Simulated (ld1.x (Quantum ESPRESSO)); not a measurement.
# Pseudopotential generation for Fr: PAW, PBE

Do these settings give a usable potential? It is generated, then checked for transferability, scattering, ghosts and hardness.

The numbers are computed with ld1.x (Quantum ESPRESSO) 7.5 (PBE, scalar-relativistic, spin-unpolarised reference atom).

## 1. The design

Typed settings, in words:

| Item | Value |
| --- | --- |
| element | francium (Fr, Z = 87) |
| type | PAW |
| frozen core | [Xe] 4f14 5d10 |
| valence charge | 9 |
| reference configuration | 6s2 6p6 7s1 7p0 |
| partial waves | 6s (bound): rcut 2.25, rcutus 2.65 bohr; 7s (bound): rcut 2.25, rcutus 2.65 bohr; 6p (bound): rcut 3.15, rcutus 3.45 bohr; 7p (bound, empty): rcut 3.15, rcutus 3.45 bohr; 6d channel at 0.1 Ry: rcut 2.45, rcutus 3.25 bohr; 5f channel at -0.15 Ry: rcut 2.25, rcutus 2.40 bohr; 5f channel at 0.75 Ry: rcut 2.25, rcutus 2.40 bohr |
| local potential | all-electron potential smoothed inside 1.95 bohr (lloc = -1) |
| core correction | Bessel-smoothed model core inside 2.10 bohr |
| augmentation charge | BESSEL, radius 2.45 bohr |

The outer shells as boxes (Hund's rule for the drawing; the calculation is spin-unpolarised):

```
[Xe] core
4f [↑↓][↑↓][↑↓][↑↓][↑↓][↑↓][↑↓]
5d [↑↓][↑↓][↑↓][↑↓][↑↓]
6s [↑↓]
6p [↑↓][↑↓][↑↓]
7s [↑ ]
7p [  ][  ][  ]
```

## 2. Generation

Contents of Fr.in:

```
 &input
   title='Fr', zed=87., rel=1, dft='PBE', iswitch=3,
   config='[Rn] 5f-2 6d-2 7s1 7p0',
   nld=4, rlderiv=3.75, eminld=-4.0, emaxld=5.0, deld=0.02
 /
 &inputp
   pseudotype=3, lpaw=.true., tm=.true., lloc=-1, rcloc=1.95,
   nlcc=.true., new_core_ps=.true., rcore=2.10,
   which_augfun='BESSEL', rmatch_augfun=2.45,
   file_pseudopw='Fr.UPF', file_wfcaegen='ae.wfc', file_wfcncgen='nc.wfc', file_beta='beta', file_chi='chi', file_wfcusgen='us.wfc'
 /
7
6S  1  0   2.00   0.00  2.25  2.65  0.0
7S  2  0   1.00   0.00  2.25  2.65  0.0
6P  2  1   6.00   0.00  3.15  3.45  0.0
7P  3  1   0.00   0.00  3.15  3.45  0.0
6D  3  2  -2.00   0.10  2.45  3.25  0.0
5F  4  3  -2.00  -0.15  2.25  2.40  0.0
5F  4  3  -2.00   0.75  2.25  2.40  0.0
 &test
   configts(1)='6s2 6p6 7s1 7p0'
 /
```

On the command line:

```bash
$ ld1.x < Fr.in > Fr.out
```

What the program wrote to Fr.out (without the banner and most projector matrices):

```text
     Program LD1 v.7.5

     !!!!!!!!!!!!!!!!!!! WARNING !!!!!!!!!!!!!!!!!!!!!!!
     Message from routine ld1_readin:
     US requires at least two energies per channel 6D
     !!!!!!!!!!!!!!!!!!!!!!!!!!!!!!!!!!!!!!!!!!!!!!!!!!!
     --------------------------- All-electron run ----------------------------

     Fr
     scalar relativistic calculation

     atomic number is 87.00
     dft =PBE   lsd =0 sic =0 latt =0  beta=0.20 tr2=1.0E-14
     Exchange-correlation= PBE
                           (   1   4   3   4   0   0   0)
     mesh =1287 r(mesh) = 100.39294 a.u. xmin = -7.00 dx = 0.01250
     1 Ry =  13.60569312 eV, c = 137.03599908

     n l     nl                  e(Ry)          e(Ha)          e(eV)
     1 0     1S 1( 2.00)     -7454.2557     -3727.1278   -101420.3152
     2 0     2S 1( 2.00)     -1363.6448      -681.8224    -18553.3321
     2 1     2P 1( 6.00)     -1152.1225      -576.0612    -15675.4247
     3 0     3S 1( 2.00)      -336.3703      -168.1851     -4576.5508
     3 1     3P 1( 6.00)      -276.7859      -138.3930     -3765.8646
     4 0     4S 1( 2.00)       -81.3830       -40.6915     -1107.2723
     4 1     4P 1( 6.00)       -61.8903       -30.9452      -842.0611
     3 2     3D 1(10.00)      -220.7715      -110.3858     -3003.7498
     5 0     5S 1( 2.00)       -16.3009        -8.1504      -221.7846
     5 1     5P 1( 6.00)       -10.5502        -5.2751      -143.5433
     4 2     4D 1(10.00)       -40.8189       -20.4095      -555.3701
     6 0     6S 1( 2.00)        -2.0914        -1.0457       -28.4553
     5 2     5D 1(10.00)        -4.2350        -2.1175       -57.6198
     4 3     4F 1(14.00)       -17.9464        -8.9732      -244.1736
     6 1     6P 1( 6.00)        -0.8972        -0.4486       -12.2075
     7 0     7S 1( 1.00)        -0.1594        -0.0797        -2.1693
     7 1     7P 1( 0.00)        -0.0445        -0.0223        -0.6055

     final scf error:  1.7E-15 reached in  26 iterations

     Etot =  -48517.208602 Ry,  -24258.604301 Ha, -660110.251428 eV

     Ekin =   55907.774861 Ry,   27953.887430 Ha,  760664.027947 eV
     Encl = -121919.753412 Ry,  -60959.876706 Ha,-1658802.750553 eV
     Eh   =   18350.519882 Ry,    9175.259941 Ha,  249671.542162 eV
     Exc  =    -855.749933 Ry,    -427.874967 Ha,  -11643.070984 eV

     normalization and overlap integrals

     s(1S/1S) =  1.000000  <r> =   0.0148  <r2> =    0.0003  r(max) =   0.0090
     s(2S/2S) =  1.000000  <r> =   0.0622  <r2> =    0.0046  r(max) =   0.0528
     s(2P/2P) =  1.000000  <r> =   0.0572  <r2> =    0.0040  r(max) =   0.0443
     s(3S/3S) =  1.000000  <r> =   0.1604  <r2> =    0.0295  r(max) =   0.1491
     s(3P/3P) =  1.000000  <r> =   0.1635  <r2> =    0.0310  r(max) =   0.1491
     s(4S/4S) =  1.000000  <r> =   0.3501  <r2> =    0.1382  r(max) =   0.3317
     s(4P/4P) =  1.000000  <r> =   0.3751  <r2> =    0.1597  r(max) =   0.3531
     s(3D/3D) =  1.000000  <r> =   0.1484  <r2> =    0.0258  r(max) =   0.1220
     s(5S/5S) =  1.000000  <r> =   0.7497  <r2> =    0.6284  r(max) =   0.7023
     s(5P/5P) =  1.000000  <r> =   0.8475  <r2> =    0.8070  r(max) =   0.7859
     s(4D/4D) =  1.000000  <r> =   0.3914  <r2> =    0.1764  r(max) =   0.3576
     s(6S/6S) =  1.000000  <r> =   1.7622  <r2> =    3.4830  r(max) =   1.5826
     s(5D/5D) =  1.000000  <r> =   1.0341  <r2> =    1.2213  r(max) =   0.9018
     s(4F/4F) =  1.000000  <r> =   0.3972  <r2> =    0.1863  r(max) =   0.3156
     s(6P/6P) =  1.000000  <r> =   2.2592  <r2> =    5.7989  r(max) =   1.9330
     s(7S/7S) =  1.000000  <r> =   5.5138  <r2> =   34.7146  r(max) =   4.5795
     s(7P/7P) =  1.000000  <r> =   8.5605  <r2> =   84.0923  r(max) =   7.0048

     ------------------------ End of All-electron run ------------------------

     --------------------- Generating PAW atomic setup --------------------

      Generating local potential from pseudized AE potential:
      Matching radius rcloc =   1.9500

      Local pseudo, rcloc= 1.933 Estimated cut-off energy=     6.69 Ry

      Computing core charge for nlcc:

       r > 2.11 : true rho core
      Core charge pseudized with two Bessel functions
      Integrated core pseudo-charge :   5.33
      Wfc-us  6S rcutus= 2.675  Estimated cut-off energy=     7.62 Ry
      Wfc-us  7S rcutus= 2.675  Estimated cut-off energy=    15.05 Ry
      Wfc-us  6P rcutus= 3.435  Estimated cut-off energy=     7.18 Ry
      Wfc-us  7P rcutus= 3.435  Estimated cut-off energy=    13.06 Ry
      Wfc-us  6D rcutus= 3.268  Estimated cut-off energy=    10.40 Ry
      Wfc-us  5F rcutus= 2.421  Estimated cut-off energy=    24.65 Ry
      Wfc-us  5F rcutus= 2.421  Estimated cut-off energy=    26.65 Ry

     Required augmentation: BESSEL   radius:    2.450000
     Suggested rho cutoff for augmentation:  25.73 Ry

     Estimated PAW energy = -885.424004 Ryd

     The PAW screened D coefficients
     8.25920     3.10892     0.00000     0.00000     0.00000     0.00000
     0.00000
     3.10892     1.15936     0.00000     0.00000     0.00000     0.00000
     0.00000
     0.00000     0.00000     0.91106     0.54555     0.00000     0.00000
     0.00000
     0.00000     0.00000     0.54555     0.22615     0.00000     0.00000
     0.00000
     0.00000     0.00000     0.00000     0.00000     0.12952     0.00000
     0.00000
     0.00000     0.00000     0.00000     0.00000     0.00000    -0.07903
    -0.08394
     0.00000     0.00000     0.00000     0.00000     0.00000    -0.08394
    -0.06381

     The PAW descreened D coefficients (US)
     3.18732     1.04266     0.00000     0.00000     0.00000     0.00000
     0.00000
     1.04266     0.32572     0.00000     0.00000     0.00000     0.00000
     0.00000
     0.00000     0.00000     1.56988    -0.09300     0.00000     0.00000
     0.00000
     0.00000     0.00000    -0.09300    -0.17330     0.00000     0.00000
     0.00000
     0.00000     0.00000     0.00000     0.00000     0.00770     0.00000
     0.00000
     0.00000     0.00000     0.00000     0.00000     0.00000     0.26115
     0.43497
     0.00000     0.00000     0.00000     0.00000     0.00000     0.43497
     0.70223

     ------------------- End of pseudopotential generation -------------------

     [... the all-electron block is printed once more ...]


     Computing logarithmic derivative in   3.77297
     Computing logarithmic derivative in   3.77297
     Computing the partial wave expansion
     R is outside the sphere for l=    0 j= 0.00
     R is outside the sphere for l=    0 j= 0.00
     R is outside the sphere for l=    1 j= 0.00
     R is outside the sphere for l=    1 j= 0.00
     R is outside the sphere for l=    2 j= 0.00
     R is outside the sphere for l=    3 j= 0.00
     R is outside the sphere for l=    3 j= 0.00

     ---------------------- Testing the pseudopotential ----------------------

     Fr
     scalar relativistic calculation

     atomic number is 87.00   valence charge is  9.00
     dft = SLA  PW   PBX  PBC   lsd =0 sic =0 latt =0  beta=0.20 tr2=1.0E-14
     mesh =1287 r(mesh) = 100.39294 xmin = -7.00 dx = 0.01250

     n l     nl             e AE (Ry)        e PS (Ry)    De AE-PS (Ry)
     1 0     6S   1( 2.00)       -2.09143       -2.09140       -0.00003
     2 1     6P   1( 6.00)       -0.89723       -0.89722       -0.00002
     2 0     7S   1( 1.00)       -0.15944       -0.15944       -0.00000
     3 1     7P   1( 0.00)       -0.04450       -0.04450       -0.00000

     eps = 1.5E-15  iter =  6

     Etot =  -48517.208602 Ry,  -24258.604301 Ha, -660110.251428 eV
     Etotps =  -885.424002 Ry,    -442.712001 Ha,  -12046.807260 eV

     Ekin =      85.660116 Ry,      42.830058 Ha,    1165.465254 eV
     Encl =    -145.852814 Ry,     -72.926407 Ha,   -1984.428625 eV
     Ehrt =      30.518685 Ry,      15.259343 Ha,     415.227865 eV
     Ecxc =    -855.749990 Ry,    -427.874995 Ha,  -11643.071753 eV
     (Ecc =      -5.866794 Ry,      -2.933397 Ha,     -79.821793 eV)

     ---------------------- End of pseudopotential test ----------------------
```

It took 2.3 s on 1 thread of Neoverse-V1, shared host. This counts the later configuration tests of the new file too.

All-electron and pseudo partial waves u(r) = r·R(r), from the program's wave files:

```csv
r (bohr),7p AE,7p PS
0.173,0.0081,-0.0087
0.345,-0.0417,-0.0333
0.518,0.0479,-0.0706
0.690,0.0802,-0.1149
0.862,0.0453,-0.1604
1.035,-0.0154,-0.2012
1.208,-0.0723,-0.2318
1.380,-0.1132,-0.2487
1.553,-0.1361,-0.2503
1.725,-0.1428,-0.2372
1.898,-0.1365,-0.2113
2.070,-0.1204,-0.1765
2.242,-0.0976,-0.1363
2.415,-0.0702,-0.0940
2.588,-0.0401,-0.0528
2.760,-0.0089,-0.0144
2.932,0.0225,0.0208
3.105,0.0536,0.0534
3.278,0.0838,0.0838
3.450,0.1126,0.1126
3.623,0.1401,0.1401
3.795,0.1658,0.1658
3.968,0.1901,0.1901
4.140,0.2125,0.2125
4.312,0.2334,0.2334
4.485,0.2527,0.2527
```

## 3. Transferability test

Contents of Fr.test.in:

```
 &input
   title='Fr', zed=87., rel=1, dft='PBE', iswitch=2,
   config='[Rn] 5f-2 6d-2 7s1 7p0'
 /
 &test
   file_pseudo='Fr.UPF', nconf=6,
   configts(1)='6s2 6p6 7s1 7p0',
   configts(2)='6s2 6p6 7s0 7p0',
   configts(3)='6s2 6p6 7s0.5 7p0',
   configts(4)='6s2 6p6 7s0 7p1',
   configts(5)='6s1 6p6 7s1 7p0',
   configts(6)='6s2 6p5 7s1 7p0'
 /
```

On the command line:

```bash
$ ld1.x < Fr.test.in > Fr.test.out
```

Fr.test.out, the pseudopotential blocks:

```text
     ---------------------- Testing the pseudopotential ----------------------

     Fr
     scalar relativistic calculation

     atomic number is 87.00   valence charge is  9.00
     dft =SLA  PW   PBX  PBC   lsd =0 sic =0 latt =0  beta=0.20 tr2=1.0E-14
     mesh =1287 r(mesh) = 100.39294 xmin = -7.00 dx = 0.01250

     n l     nl             e AE (Ry)        e PS (Ry)    De AE-PS (Ry)
     1 0     6S   1( 2.00)       -2.09143       -2.09140       -0.00003
     2 1     6P   1( 6.00)       -0.89723       -0.89722       -0.00002
     2 0     7S   1( 1.00)       -0.15944       -0.15944       -0.00000
     3 1     7P   1( 0.00)       -0.04450       -0.04450       -0.00000

     eps = 1.5E-15  iter =  6

     Etot =  -48517.208602 Ry,  -24258.604301 Ha, -660110.251427 eV
     Etotps =  -885.424002 Ry,    -442.712001 Ha,  -12046.807260 eV

     Ekin =      85.660116 Ry,      42.830058 Ha,    1165.465253 eV
     Encl =    -145.852814 Ry,     -72.926407 Ha,   -1984.428625 eV
     Ehrt =      30.518685 Ry,      15.259343 Ha,     415.227865 eV
     Ecxc =    -855.749990 Ry,    -427.874995 Ha,  -11643.071753 eV
     (Ecc =      -5.866794 Ry,      -2.933397 Ha,     -79.821793 eV)

     ---------------------- End of pseudopotential test ----------------------

     ---------------------- Testing the pseudopotential ----------------------

     Fr
     [...]
     n l     nl             e AE (Ry)        e PS (Ry)    De AE-PS (Ry)
     1 0     6S   1( 2.00)       -2.47981       -2.47961       -0.00019
     2 1     6P   1( 6.00)       -1.27992       -1.27984       -0.00008
     2 0     7S   1( 0.00)       -0.43689       -0.43688       -0.00001
     3 1     7P   1( 0.00)       -0.24530       -0.24555        0.00025

     eps = 8.9E-16  iter = 11

     Etot =  -48516.911994 Ry,  -24258.455997 Ha, -660106.215868 eV
     Etotps =  -885.127381 Ry,    -442.563691 Ha,  -12042.771527 eV
     dEtot_ae =       0.296608 Ry
     dEtot_ps =       0.296621 Ry,   Delta E=      -0.000013 Ry

     [...]
     ---------------------- End of pseudopotential test ----------------------

     ---------------------- Testing the pseudopotential ----------------------

     Fr
     [...]
     n l     nl             e AE (Ry)        e PS (Ry)    De AE-PS (Ry)
     1 0     6S   1( 2.00)       -2.27376       -2.27369       -0.00007
     2 1     6P   1( 6.00)       -1.07753       -1.07749       -0.00003
     2 0     7S   1( 0.50)       -0.29443       -0.29443       -0.00000
     3 1     7P   1( 0.00)       -0.14746       -0.14748        0.00002

     eps = 4.1E-15  iter =  8

     Etot =  -48517.095869 Ry,  -24258.547934 Ha, -660108.717608 eV
     Etotps =  -885.311266 Ry,    -442.655633 Ha,  -12045.273399 eV
     dEtot_ae =       0.112734 Ry
     dEtot_ps =       0.112737 Ry,   Delta E=      -0.000003 Ry

     [...]
     ---------------------- End of pseudopotential test ----------------------

     ---------------------- Testing the pseudopotential ----------------------

     Fr
     [...]
     n l     nl             e AE (Ry)        e PS (Ry)    De AE-PS (Ry)
     1 0     6S   1( 2.00)       -2.20047       -2.20037       -0.00011
     2 1     6P   1( 6.00)       -1.00254       -1.00244       -0.00010
     2 0     7S   1( 0.00)       -0.21564       -0.21560       -0.00004
     3 1     7P   1( 1.00)       -0.09354       -0.09352       -0.00002

     eps = 1.6E-16  iter = 15

     Etot =  -48517.090508 Ry,  -24258.545254 Ha, -660108.644679 eV
     Etotps =  -885.305932 Ry,    -442.652966 Ha,  -12045.200824 eV
     dEtot_ae =       0.118094 Ry
     dEtot_ps =       0.118071 Ry,   Delta E=       0.000023 Ry

     [...]
     ---------------------- End of pseudopotential test ----------------------

     ---------------------- Testing the pseudopotential ----------------------

     Fr
     [...]
     n l     nl             e AE (Ry)        e PS (Ry)    De AE-PS (Ry)
     1 0     6S   1( 1.00)       -2.82271       -2.82190       -0.00081
     2 1     6P   1( 6.00)       -1.56130       -1.56184        0.00054
     2 0     7S   1( 1.00)       -0.55588       -0.55546       -0.00042
     3 1     7P   1( 0.00)       -0.33784       -0.33984        0.00201

     eps = 4.1E-15  iter = 18

     Etot =  -48514.760527 Ry,  -24257.380264 Ha, -660076.943670 eV
     Etotps =  -882.975789 Ry,    -441.487895 Ha,  -12013.497624 eV
     dEtot_ae =       2.448075 Ry
     dEtot_ps =       2.448213 Ry,   Delta E=      -0.000138 Ry

     [...]
     ---------------------- End of pseudopotential test ----------------------

     ---------------------- Testing the pseudopotential ----------------------

     Fr
     [...]
     n l     nl             e AE (Ry)        e PS (Ry)    De AE-PS (Ry)
     1 0     6S   1( 2.00)       -2.75405       -2.75392       -0.00013
     2 1     6P   1( 5.00)       -1.51155       -1.51229        0.00074
     2 0     7S   1( 1.00)       -0.54849       -0.54845       -0.00005
     3 1     7P   1( 0.00)       -0.33523       -0.33700        0.00177

     eps = 8.4E-15  iter = 15

     Etot =  -48516.012322 Ry,  -24258.006161 Ha, -660093.975201 eV
     Etotps =  -884.226727 Ry,    -442.113364 Ha,  -12030.517505 eV
     dEtot_ae =       1.196281 Ry
     dEtot_ps =       1.197275 Ry,   Delta E=      -0.000994 Ry

     [...]
     ---------------------- End of pseudopotential test ----------------------
```

The tests as a table, with energies relative to 6s2 6p6 7s1 7p0.

```tsv
valence configuration	charge	ΔE all-electron (eV)	error AE − PS (meV)
6s2 6p6 7s0 7p0	+1	4.036	-0.2
6s2 6p6 7s0.5 7p0	+0.5	1.534	0.0
6s2 6p6 7s0 7p1	0	1.607	+0.3
6s1 6p6 7s1 7p0	+1	33.308	-1.9
6s2 6p5 7s1 7p0	+1	16.276	-14
```

## 4. Logarithmic derivatives

Taken from the files of the generation run. The phase is arctan(r·u′/u) with u = r·R, unwrapped, with energies in Ry. A pole is an energy at which the radial function vanishes at the test radius. The pseudo phase is shifted by a multiple of π to meet the all-electron one at the reference energy. Levels narrower than the energy grid can be missing from the poles. Left out: s, p, where the overlap operator is not positive , so their phases aren't trusted. The last column is the largest difference on the grid between −1 and +1 Ry.

| channel | radius (bohr) | reference (Ry) | poles AE | poles PS | window around the reference with phases within 0.05 rad (Ry) | largest difference near zero (rad) |
| --- | --- | --- | --- | --- | --- | --- |
| d | 3.77 | 0.10 | 0.84, 4.63 | 0.82, 3.62 | below 1.7 | 0.005 |
| f | 3.77 | -0.15 | 0.84, 3.17 | 0.84, 3.25 | below 4.2 | 0.000 |

Phases (rad) along the scan:

```csv
E (Ry),d AE,d PS,f AE,f PS
-4.00,1.437,1.437,1.444,1.444
-3.52,1.427,1.427,1.437,1.437
-3.04,1.416,1.416,1.428,1.428
-2.56,1.401,1.401,1.417,1.417
-2.08,1.381,1.381,1.403,1.403
-1.60,1.352,1.352,1.384,1.384
-1.12,1.304,1.303,1.356,1.356
-0.64,1.198,1.197,1.312,1.312
-0.16,0.746,0.745,1.219,1.219
0.32,-1.205,-1.206,0.770,0.770
0.80,-1.558,-1.563,-1.523,-1.523
1.28,-1.690,-1.705,-1.914,-1.913
1.76,-1.838,-1.903,-3.373,-3.335
2.24,-2.296,-3.118,-4.454,-4.442
2.72,-4.053,-4.441,-4.633,-4.623
3.20,-4.489,-4.631,-4.717,-4.705
3.68,-4.609,-4.722,-4.785,-4.765
4.16,-4.670,-4.812,-4.871,-4.829
4.64,-4.713,-5.055,-5.077,-4.932
```

## 5. Cutoff and ghost test in a Bessel basis

This step uses the generator's waves and projectors in a separate script. Basis: spherical Bessel functions vanishing at 20 bohr, q² up to the cutoff; potential fixed at the reference.

No cutoffs are read. The overlap operator is not positive in s, p (lowest eigenvalue -1.242), so the test is not defined there. The ghost test is not conclusive.

## 6. Results

| quantity | value |
| --- | --- |
| cutoffs | not determined |
| bound ghosts | not determined |
| largest test error (AE − PS) | -14 meV, for 6s2 6p5 7s1 7p0 |
| largest phase difference near zero energy, channels read | 0.005 rad |
| lowest eigenvalue of the overlap (Bessel basis) | -1.242 (s) |

In words: The overlap operator is not positive definite in s, p, so a plane-wave run would break down once the basis is large enough. By total energies transferability is good: the largest error is 14 meV on 16.3 eV, for 6s2 6p5 7s1 7p0. No cutoffs are read. Ghosts could not be judged. Near zero energy the phases of the channels with partial waves that could be evaluated agree within 0.005 rad.
